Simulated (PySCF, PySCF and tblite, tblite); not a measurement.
# C5H9BO3: conformers and averaged spectra, part 2 of 2

PySCF and tblite. Atoms count from 0.

## Step 7: The ensemble: properties at wB97X-D/pcSseg-1 in acetone

The job: settings as JSON, then the geometry in Å.

```
{"job": {"study": "conf", "smiles": "OB(O)[C@@H]1CC[C@@H]2O[C@@H]21", "search": {"seed": 977, "n_embed": 200, "ff_keep": 26, "window": 4.0, "nmax": 6, "temps": [100, 200, 298.15, 500, 600], "t_ref": 298.15, "order": 0.0005, "w0": 100.0}, "level": {"nmr": {"xc": "wB97X-D", "basis": "pcSseg-1", "solvent": "acetone"}, "sp": {"xc": "PBE0", "basis": "def2-SVP", "solvent": "acetone"}}, "kind": "conf"}, "charge": 0, "multiplicity": 1}
O      2.714902    -1.400794     0.417976
B      1.866050    -0.379842     0.192075
O      2.342694     0.806243    -0.252569
C      0.285999    -0.593288     0.429221
C     -0.479346    -0.692615    -0.915535
C     -1.847486    -0.024067    -0.700537
C     -1.589149     0.976804     0.402190
O     -0.424621     1.749188     0.252628
C     -0.349952     0.618462     1.087399
H      3.632701    -1.194206     0.233893
H      1.674599     1.488854    -0.355768
H      0.073153    -1.467901     1.047228
H      0.067305    -0.144735    -1.684105
H     -0.573752    -1.725950    -1.240943
H     -2.592083    -0.739488    -0.347455
H     -2.216398     0.444560    -1.611951
H     -2.418336     1.467018     0.897320
H     -0.175041     0.818072     2.137276
```

The program printed:

```text
conformer  sym    E(xTB)   E(DFT)   G(298.15 K)  weight  dipole/D
    1     C1      0.000    0.000    0.000   0.9816    1.460
    2     C1      4.409    2.973    2.356   0.0184    3.166

mean shielding (ppm) by class
class atoms           100 K      200 K   298.15 K      500 K      600 K
  0 O  0,2          223.645    223.644    223.631    223.565    223.526
  1 B  1             71.074     71.077       71.1     71.216     71.283
  2 C  3            158.906    158.903    158.879    158.758    158.688
  3 C  4            161.262    161.267    161.304    161.488    161.595
  4 C  5            155.621    155.622    155.634    155.693    155.728
  5 C  6            129.595    129.601    129.647    129.877    130.011
  6 O  7             328.08    328.078    328.063    327.992     327.95
  7 C  8            128.224    128.226    128.241    128.319    128.364
  8 H  9,10          26.578     26.579     26.588     26.632     26.657
  9 H  11            30.622     30.622     30.623     30.625     30.627
 10 H  12            30.522     30.522     30.518     30.501     30.491
 11 H  13            30.091     30.092     30.096     30.118      30.13
 12 H  14             30.16      30.16     30.162     30.173      30.18
 13 H  15            29.707     29.707     29.709     29.718     29.723
 14 H  16            28.364     28.364     28.367     28.381     28.389
 15 H  17             28.51      28.51     28.509     28.505     28.503
```

Run time: 1.9 min. Hardware: 1 thread of Arm Neoverse V1, shared host. This counts the runs that the step sums up.

Energies: PBE0/def2-SVP in acetone with D3(BJ).

The conformers at 298 K:

| no. | group | mirror pair | ΔE xTB | ΔE DFT | ΔG | weight (%) | μ (D) | H9–O0–B1–O2 (°) | O0–B1–O2–H10 (°) | O0–B1–C3–C4 (°) | A, B, C (GHz) |
| --- | --- | --- | --- | --- | --- | --- | --- | --- | --- | --- | --- |
| 1 | C1 | no | 0.00 | 0.00 | 0.00 | 98.2 | 1.46 | 0 | -178 | -106 | 3.27, 1.22, 1.06 |
| 2 | C1 | no | 4.41 | 2.97 | 2.36 | 1.8 | 3.17 | -2 | 2 | 3 | 3.14, 1.19, 1.04 |

Energies in kcal/mol. ΔG holds xTB vibrations and rotation, symmetry numbers and mirror pairs.

Weights (%) by temperature:

| no. | 100 K | 200 K | 298 K | 500 K | 600 K |
| --- | --- | --- | --- | --- | --- |
| 1 | 100.0 | 99.8 | 98.2 | 90.1 | 85.4 |
| 2 | 0.0 | 0.2 | 1.8 | 9.9 | 14.6 |

How the weights hang on the way they are made:

| scheme | 1 | 2 | mean μ (D) |
| --- | --- | --- | --- |
| DFT free energy | 98 | 2 | 1.49 |
| DFT energy, symmetry counted | 99 | 1 | 1.47 |
| DFT energy alone | 99 | 1 | 1.47 |
| xTB energy, symmetry counted | 100 | 0 | 1.46 |
| xTB free energy | 100 | 0 | 1.46 |
| lowest conformer only | 100 | 0 | 1.46 |
| equal weights | 50 | 50 | 2.31 |
| conformers found from three starts alone | 100 | 0 | 1.46 |

Shifts against references run at the same level (13C TMS 188.0, 1H TMS 31.81 ppm of shielding), by class of atoms, at 298 K:

| atoms | environment | no. 1 | no. 2 | average |
| --- | --- | --- | --- | --- |
| C8 | epoxide ring carbon | 59.7 | 58.8 | 59.7 |
| C6 | epoxide ring carbon | 58.4 | 55.5 | 58.3 |
| C5 | sp3 CH2 in a ring | 32.3 | 31.6 | 32.3 |
| C3 | sp3 CH bonded to B | 29.0 | 30.5 | 29.1 |
| C4 | sp3 CH2 in a ring | 26.7 | 24.4 | 26.6 |
| H9, H10 | hydrogen on an oxygen bonded to B | 5.23 | 4.68 | 5.22 |
| H16 | hydrogen on an epoxide ring carbon | 3.44 | 3.27 | 3.44 |
| H17 | hydrogen on an epoxide ring carbon | 3.30 | 3.35 | 3.30 |
| H15 | hydrogen on an sp3 CH2 in a ring | 2.10 | 1.99 | 2.10 |
| H13 | hydrogen on an sp3 CH2 in a ring | 1.72 | 1.45 | 1.71 |
| H14 | hydrogen on an sp3 CH2 in a ring | 1.65 | 1.51 | 1.64 |
| H12 | hydrogen on an sp3 CH2 in a ring | 1.29 | 1.50 | 1.29 |
| H11 | hydrogen on an sp3 CH bonded to B | 1.18 | 1.15 | 1.18 |
| O0, O2 | oxygen bonded to B, H | 223.6 (σ) | 222.8 (σ) | 223.6 (σ) |
| O7 | ether oxygen | 328.1 (σ) | 327.2 (σ) | 328.1 (σ) |
| B1 | boron bonded to C, 2 O | 71.1 (σ) | 72.5 (σ) | 71.1 (σ) |

Effective distances for nuclear Overhauser effects, ⟨r⁻⁶⟩^(−1/6) over all pairs of two classes (Å): H12···H13 1.76; H14···H15 1.77; H12···H15 2.36; H11···H13 2.39; H13···H14 2.42; H11···H17 2.54; H14···H16 2.54; H16···H17 2.64.

## Step 8: Shieldings, conformer 1: B97-2/pcSseg-1 in methanol

The job: settings as JSON, then the geometry in Å.

```
{"job": {"xc": "B97-2", "basis": "pcSseg-1", "solvent": "methanol", "grid": 3, "kind": "nmr", "pop": false}, "charge": 0, "multiplicity": 1}
O      2.738983    -1.359794     0.408357
B      1.838238    -0.365500     0.181138
O      2.268104     0.836413    -0.303905
C      0.288255    -0.621811     0.455692
C     -0.486087    -0.740764    -0.886360
C     -1.818219     0.018035    -0.726601
C     -1.568936     0.976240     0.420146
O     -0.377237     1.720921     0.298150
C     -0.356861     0.579823     1.129939
H      3.644215    -1.114853     0.198516
H      1.565476     1.494967    -0.389817
H      0.121953    -1.511009     1.071182
H      0.095117    -0.273136    -1.685621
H     -0.649283    -1.786107    -1.154973
H     -2.635738    -0.657121    -0.458171
H     -2.087673     0.542326    -1.645321
H     -2.401395     1.495251     0.889350
H     -0.187671     0.772435     2.186645
```

The program printed:

```text
coarse grid: 15360 points
cycle   1  E = -446.1010753112  dE =  1.502e+00  |g| = 1.011e+00  |ddm| = 3.816e+00
cycle   2  E = -445.9188341393  dE =  1.822e-01  |g| = 1.435e+00  |ddm| = 1.608e+00
cycle   3  E = -446.2831656241  dE = -3.643e-01  |g| = 1.172e-01  |ddm| = 1.034e+00
cycle   4  E = -446.2855463079  dE = -2.381e-03  |g| = 5.442e-02  |ddm| = 1.255e-01
cycle   5  E = -446.2861053787  dE = -5.591e-04  |g| = 1.192e-02  |ddm| = 4.425e-02
cycle   6  E = -446.2861272826  dE = -2.190e-05  |g| = 4.537e-03  |ddm| = 1.055e-02
cycle   7  E = -446.2861314361  dE = -4.153e-06  |g| = 7.099e-04  |ddm| = 3.970e-03
final grid: 215160 points
cycle   8  E = -446.3658483871  dE = -9.076e-05  |g| = 6.464e-03  |ddm| = 4.213e-02
cycle   9  E = -446.3658390609  dE =  9.326e-06  |g| = 9.812e-03  |ddm| = 1.047e-02
cycle  10  E = -446.3658555591  dE = -1.650e-05  |g| = 5.789e-04  |ddm| = 6.364e-03
cycle  11  E = -446.3658555959  dE = -3.672e-08  |g| = 4.137e-04  |ddm| = 6.256e-04
cycle  12  E = -446.3658556254  dE = -2.951e-08  |g| = 5.449e-05  |ddm| = 2.521e-04
cycle  13  E = -446.3658556260  dE = -5.844e-10  |g| = 1.804e-05  |ddm| = 6.277e-05
converged SCF energy = -446.3658556260

GIAO shielding tensors (ppm)
atom      isotropic    diamagn.    paramagn.     s11        s22        s33       span
  0 O      223.617     385.482    -161.865    125.412    268.650    276.788    151.376
  1 B       70.883     195.202    -124.319     54.547     68.225     89.878     35.330
  2 O      215.831     391.542    -175.711    110.028    254.753    282.711    172.683
  3 C      158.567     250.507     -91.940    141.519    160.512    173.671     32.152
  4 C      158.343     247.738     -89.394    128.822    166.748    179.460     50.638
  5 C      153.788     247.235     -93.447    130.660    159.061    171.642     40.982
  6 C      126.100     254.893    -128.793     83.990    117.150    177.159     93.169
  7 O      316.842     401.359     -84.516    166.386    382.426    401.715    235.329
  8 C      125.143     250.464    -125.321     80.897    118.633    175.898     95.001
  9 H       27.071      28.339      -1.268     20.670     22.333     38.209     17.539
 10 H       25.547      33.489      -7.942     15.857     25.814     34.969     19.112
 11 H       30.386      32.387      -2.002     26.902     27.153     37.102     10.200
 12 H       30.289      31.918      -1.629     25.229     29.404     36.234     11.006
 13 H       29.850      30.359      -0.509     24.355     28.170     37.024     12.669
 14 H       29.918      29.602       0.316     24.876     27.334     37.544     12.668
 15 H       29.582      29.194       0.389     25.545     26.858     36.345     10.800
 16 H       28.121      30.754      -2.634     21.582     25.610     37.170     15.588
 17 H       28.250      31.375      -3.125     22.259     25.433     37.058     14.800
```

Wall time 34 s (1 thread of Arm Neoverse V1, shared host); peak memory 1.1 GiB.

In short: HOMO -7.46 eV, LUMO 1.34 eV; dipole 2.07 D.

## Step 9: Single-point energy, conformer 1: HF/pcseg-1 in methanol

The job, as its differences from that of step 8:

```diff
@@ -1,2 +1,2 @@
-{"job": {"xc": "B97-2", "basis": "pcSseg-1", "solvent": "methanol", "grid": 3, "kind": "nmr", "pop": false}, "charge": 0, "multiplicity": 1}
+{"job": {"xc": "HF", "basis": "pcseg-1", "solvent": "methanol", "kind": "sp"}, "charge": 0, "multiplicity": 1}
 O      2.738983    -1.359794     0.408357
```

The program printed:

```text
final grid: 149224 points
cycle   1  E = -443.6536982450  dE =  2.455e+00  |g| = 8.202e-01  |ddm| = 4.123e+00
cycle   2  E = -443.7859822586  dE = -1.323e-01  |g| = 4.475e-01  |ddm| = 9.297e-01
cycle   3  E = -443.8242610059  dE = -3.828e-02  |g| = 8.688e-02  |ddm| = 3.541e-01
cycle   4  E = -443.8265929521  dE = -2.332e-03  |g| = 1.981e-02  |ddm| = 1.270e-01
cycle   5  E = -443.8266986943  dE = -1.057e-04  |g| = 6.289e-03  |ddm| = 3.072e-02
cycle   6  E = -443.8267100914  dE = -1.140e-05  |g| = 1.463e-03  |ddm| = 8.910e-03
cycle   7  E = -443.8267111489  dE = -1.058e-06  |g| = 4.836e-04  |ddm| = 3.921e-03
cycle   8  E = -443.8267112523  dE = -1.033e-07  |g| = 1.449e-04  |ddm| = 1.092e-03
cycle   9  E = -443.8267112638  dE = -1.149e-08  |g| = 3.082e-05  |ddm| = 4.125e-04
cycle  10  E = -443.8267112643  dE = -5.010e-10  |g| = 9.963e-06  |ddm| = 7.149e-05
converged SCF energy = -443.8267112643
```

Wall time 4.4 s (1 thread of Arm Neoverse V1, shared host); peak memory 0.64 GiB.

In short: HOMO -11.13 eV, LUMO 4.49 eV; dipole 2.60 D.

## Step 10: Shieldings, conformer 2: B97-2/pcSseg-1 in methanol

The job: settings as JSON, then the geometry in Å.

```
{"job": {"xc": "B97-2", "basis": "pcSseg-1", "solvent": "methanol", "grid": 3, "kind": "nmr", "pop": false}, "charge": 0, "multiplicity": 1}
O      2.163544     1.383137     0.304531
B      1.824793     0.116205    -0.079966
O      2.726881    -0.915119    -0.057749
C      0.356020    -0.198254    -0.575482
C     -0.612331     1.005108    -0.551712
C     -2.017117     0.441686    -0.264111
C     -1.745463    -0.850139     0.484806
O     -0.813806    -0.707057     1.528420
C     -0.344846    -1.226927     0.310033
H      3.050603     1.529995     0.637506
H      3.609888    -0.729063     0.266973
H      0.399216    -0.627507    -1.584782
H     -0.322504     1.681865     0.255588
H     -0.584118     1.561072    -1.490896
H     -2.557577     0.217892    -1.188638
H     -2.612213     1.139462     0.328090
H     -2.547763    -1.564515     0.654751
H      0.018036    -2.251525     0.335722
```

The program printed:

```text
coarse grid: 15360 points
cycle   1  E = -446.0917280384  dE =  1.501e+00  |g| = 1.028e+00  |ddm| = 3.825e+00
cycle   2  E = -445.9039499388  dE =  1.878e-01  |g| = 1.457e+00  |ddm| = 1.669e+00
cycle   3  E = -446.2809417681  dE = -3.770e-01  |g| = 1.201e-01  |ddm| = 1.065e+00
cycle   4  E = -446.2833468969  dE = -2.405e-03  |g| = 5.604e-02  |ddm| = 1.289e-01
cycle   5  E = -446.2839337221  dE = -5.868e-04  |g| = 1.112e-02  |ddm| = 4.653e-02
cycle   6  E = -446.2839527915  dE = -1.907e-05  |g| = 4.182e-03  |ddm| = 9.756e-03
cycle   7  E = -446.2839564260  dE = -3.634e-06  |g| = 6.415e-04  |ddm| = 3.669e-03
final grid: 215160 points
cycle   8  E = -446.3620936655  dE = -9.032e-05  |g| = 5.795e-03  |ddm| = 4.079e-02
cycle   9  E = -446.3620858982  dE =  7.767e-06  |g| = 8.868e-03  |ddm| = 1.048e-02
cycle  10  E = -446.3620995761  dE = -1.368e-05  |g| = 5.353e-04  |ddm| = 6.150e-03
cycle  11  E = -446.3620996076  dE = -3.148e-08  |g| = 3.833e-04  |ddm| = 6.036e-04
cycle  12  E = -446.3620996340  dE = -2.637e-08  |g| = 5.373e-05  |ddm| = 2.433e-04
cycle  13  E = -446.3620996345  dE = -5.497e-10  |g| = 1.439e-05  |ddm| = 5.823e-05
converged SCF energy = -446.3620996345

GIAO shielding tensors (ppm)
atom      isotropic    diamagn.    paramagn.     s11        s22        s33       span
  0 O      215.001     388.708    -173.707    120.617    253.492    270.895    150.278
  1 B       72.291     193.131    -120.840     55.926     70.660     90.287     34.361
  2 O      219.384     387.466    -168.082    123.394    263.598    271.160    147.766
  3 C      156.971     249.243     -92.272    137.170    162.993    170.752     33.582
  4 C      161.209     246.743     -85.533    135.776    168.582    179.270     43.495
  5 C      154.418     247.335     -92.917    133.476    158.699    171.079     37.602
  6 C      129.917     254.882    -124.965     86.690    122.362    180.698     94.008
  7 O      318.151     400.585     -82.434    172.735    378.615    403.104    230.369
  8 C      126.719     247.901    -121.182     84.542    116.823    178.793     94.251
  9 H       27.112      29.361      -2.249     20.985     21.906     38.445     17.460
 10 H       27.093      29.171      -2.078     20.913     21.930     38.435     17.522
 11 H       30.386      31.242      -0.856     26.183     28.117     36.858     10.675
 12 H       30.062      31.415      -1.353     24.566     29.214     36.406     11.839
 13 H       30.149      29.979       0.170     24.857     28.396     37.196     12.339
 14 H       30.103      29.500       0.603     25.291     27.419     37.599     12.308
 15 H       29.715      28.874       0.841     25.463     27.086     36.594     11.131
 16 H       28.328      30.736      -2.408     21.803     25.671     37.512     15.709
 17 H       28.222      30.862      -2.641     22.063     25.944     36.659     14.595
```

It took 33 s on 1 thread of Arm Neoverse V1, shared host; peak memory 1.1 GiB.

This run: HOMO -7.28 eV, LUMO 1.31 eV; dipole 2.84 D.

## Step 11: Single-point energy, conformer 2: HF/pcseg-1 in methanol

The job, as its differences from that of step 10:

```diff
@@ -1,2 +1,2 @@
-{"job": {"xc": "B97-2", "basis": "pcSseg-1", "solvent": "methanol", "grid": 3, "kind": "nmr", "pop": false}, "charge": 0, "multiplicity": 1}
+{"job": {"xc": "HF", "basis": "pcseg-1", "solvent": "methanol", "kind": "sp"}, "charge": 0, "multiplicity": 1}
 O      2.163544     1.383137     0.304531
```

The program printed:

```text
final grid: 149224 points
cycle   1  E = -443.6509630537  dE =  2.438e+00  |g| = 8.234e-01  |ddm| = 4.134e+00
cycle   2  E = -443.7835085491  dE = -1.325e-01  |g| = 4.494e-01  |ddm| = 9.385e-01
cycle   3  E = -443.8217434315  dE = -3.823e-02  |g| = 8.782e-02  |ddm| = 3.528e-01
cycle   4  E = -443.8240931655  dE = -2.350e-03  |g| = 2.040e-02  |ddm| = 1.244e-01
cycle   5  E = -443.8242056299  dE = -1.125e-04  |g| = 6.376e-03  |ddm| = 3.247e-02
cycle   6  E = -443.8242172002  dE = -1.157e-05  |g| = 1.441e-03  |ddm| = 8.909e-03
cycle   7  E = -443.8242183127  dE = -1.113e-06  |g| = 4.496e-04  |ddm| = 4.482e-03
cycle   8  E = -443.8242184038  dE = -9.107e-08  |g| = 1.494e-04  |ddm| = 1.112e-03
cycle   9  E = -443.8242184155  dE = -1.167e-08  |g| = 2.830e-05  |ddm| = 4.379e-04
cycle  10  E = -443.8242184159  dE = -4.452e-10  |g| = 8.763e-06  |ddm| = 6.978e-05
converged SCF energy = -443.8242184159
```

Run time: 4.3 s. Hardware: 1 thread of Arm Neoverse V1, shared host; peak memory 0.69 GiB.

This run: HOMO -11.07 eV, LUMO 4.38 eV; dipole 2.99 D.

## Step 12: The ensemble: properties at B97-2/pcSseg-1 in methanol

The job: settings as JSON, then the geometry in Å.

```
{"job": {"study": "conf", "smiles": "OB(O)[C@@H]1CC[C@@H]2O[C@@H]21", "search": {"seed": 977, "n_embed": 200, "ff_keep": 26, "window": 4.0, "nmax": 6, "temps": [100, 200, 298.15, 500, 600], "t_ref": 298.15, "order": 0.0005, "w0": 100.0}, "level": {"nmr": {"xc": "B97-2", "basis": "pcSseg-1", "solvent": "methanol", "grid": 3}, "sp": {"xc": "HF", "basis": "pcseg-1", "solvent": "methanol"}, "alter": {"geometry": "GFN1-xTB"}, "change": "B97-2/pcSseg-1; solvent methanol; energies HF/pcseg-1; grid level 3; GFN1-xTB geometries", "top": 4}, "kind": "conf"}, "charge": 0, "multiplicity": 1}
O      2.738983    -1.359794     0.408357
B      1.838238    -0.365500     0.181138
O      2.268104     0.836413    -0.303905
C      0.288255    -0.621811     0.455692
C     -0.486087    -0.740764    -0.886360
C     -1.818219     0.018035    -0.726601
C     -1.568936     0.976240     0.420146
O     -0.377237     1.720921     0.298150
C     -0.356861     0.579823     1.129939
H      3.644215    -1.114853     0.198516
H      1.565476     1.494967    -0.389817
H      0.121953    -1.511009     1.071182
H      0.095117    -0.273136    -1.685621
H     -0.649283    -1.786107    -1.154973
H     -2.635738    -0.657121    -0.458171
H     -2.087673     0.542326    -1.645321
H     -2.401395     1.495251     0.889350
H     -0.187671     0.772435     2.186645
```

The program printed:

```text
conformer  sym    E(xTB)   E(DFT)   G(298.15 K)  weight  dipole/D
    1     C1      0.000    0.000    0.000   0.9858    2.605
    2     C1      4.409    3.127    2.510   0.0143    2.991

mean shielding (ppm) by class
class atoms           100 K      200 K   298.15 K      500 K      600 K
  0 O  0,2          219.724     219.72    219.688    219.505    219.392
  1 B  1             70.883     70.886     70.903     71.005     71.068
  2 C  3            158.567    158.565    158.545     158.43    158.358
  3 C  4            158.343    158.348    158.384    158.591    158.719
  4 C  5            153.788    153.789    153.797    153.842     153.87
  5 C  6              126.1    126.105    126.154    126.429      126.6
  6 O  7            316.842    316.844    316.861    316.955    317.014
  7 C  8            125.143    125.145    125.165    125.278    125.349
  8 H  9,10          26.309      26.31      26.32     26.377     26.413
  9 H  11            30.386     30.386     30.386     30.386     30.386
 10 H  12            30.289     30.289     30.286     30.269     30.259
 11 H  13             29.85      29.85     29.854     29.876     29.889
 12 H  14            29.918     29.918     29.921     29.934     29.942
 13 H  15            29.583     29.583     29.584     29.594       29.6
 14 H  16            28.121     28.121     28.124     28.139     28.148
 15 H  17             28.25      28.25      28.25     28.248     28.246
```

Run time: 76 s. Hardware: 1 thread of Arm Neoverse V1, shared host. This counts the runs that the step sums up.

Against the first level, at 298 K (shieldings, ppm; largest changes first):

| atoms | wB97X-D/pcSseg-1 in acetone | B97-2/pcSseg-1 in methanol | change |
| --- | --- | --- | --- |
| O7 | 328.1 | 316.9 | -11.2 |
| O0, O2 | 223.6 | 219.7 | -3.9 |
| C6 | 129.6 | 126.2 | -3.5 |
| C8 | 128.2 | 125.2 | -3.1 |
| C4 | 161.3 | 158.4 | -2.9 |
| C5 | 155.6 | 153.8 | -1.8 |
| C3 | 158.9 | 158.5 | -0.3 |
| H9, H10 | 26.59 | 26.32 | -0.27 |
| H17 | 28.51 | 28.25 | -0.26 |
| H16 | 28.37 | 28.12 | -0.24 |

Weights: from PBE0/def2-SVP in acetone energies 1: 98 %, 2: 2 %; from HF/pcseg-1 in methanol energies 1: 99 %, 2: 1 % (with a dispersion term where the level has one and the same thermal terms, so they don't follow from the SCF energies alone). Times: 1.9 min and 76 s.

## Step 13: What came out

The summary covers parts 1 to 2.

| quantity | value |
| --- | --- |
| conformers | 2; the first in weight is no. 1 (C1), 98 % at 298 K |
| root-mean-square dipole | 1.51 D |
| averaged 13C shifts (wB97X-D/pcSseg-1 in acetone) | 59.7, 58.3, 32.3, 29.1, 26.6 ppm |
| averaged 1H shifts (wB97X-D/pcSseg-1 in acetone) | 5.22, 3.44, 3.30, 2.10, 1.71, 1.64, 1.29, 1.18 ppm |

At 298 K conformer 1 holds 98 % of the ensemble (100 % at 100 K, 85 % at 600 K). Protons on O, N, S or Se exchange and bind to solvent, so their values hold for the lone molecule only. Going from wB97X-D/pcSseg-1 in acetone to B97-2/pcSseg-1 in methanol moves O7 most, by 11.2 ppm of raw shielding (the geometries differ too); the energies behind both averages, dispersion terms included where typed, rank the same conformer first.
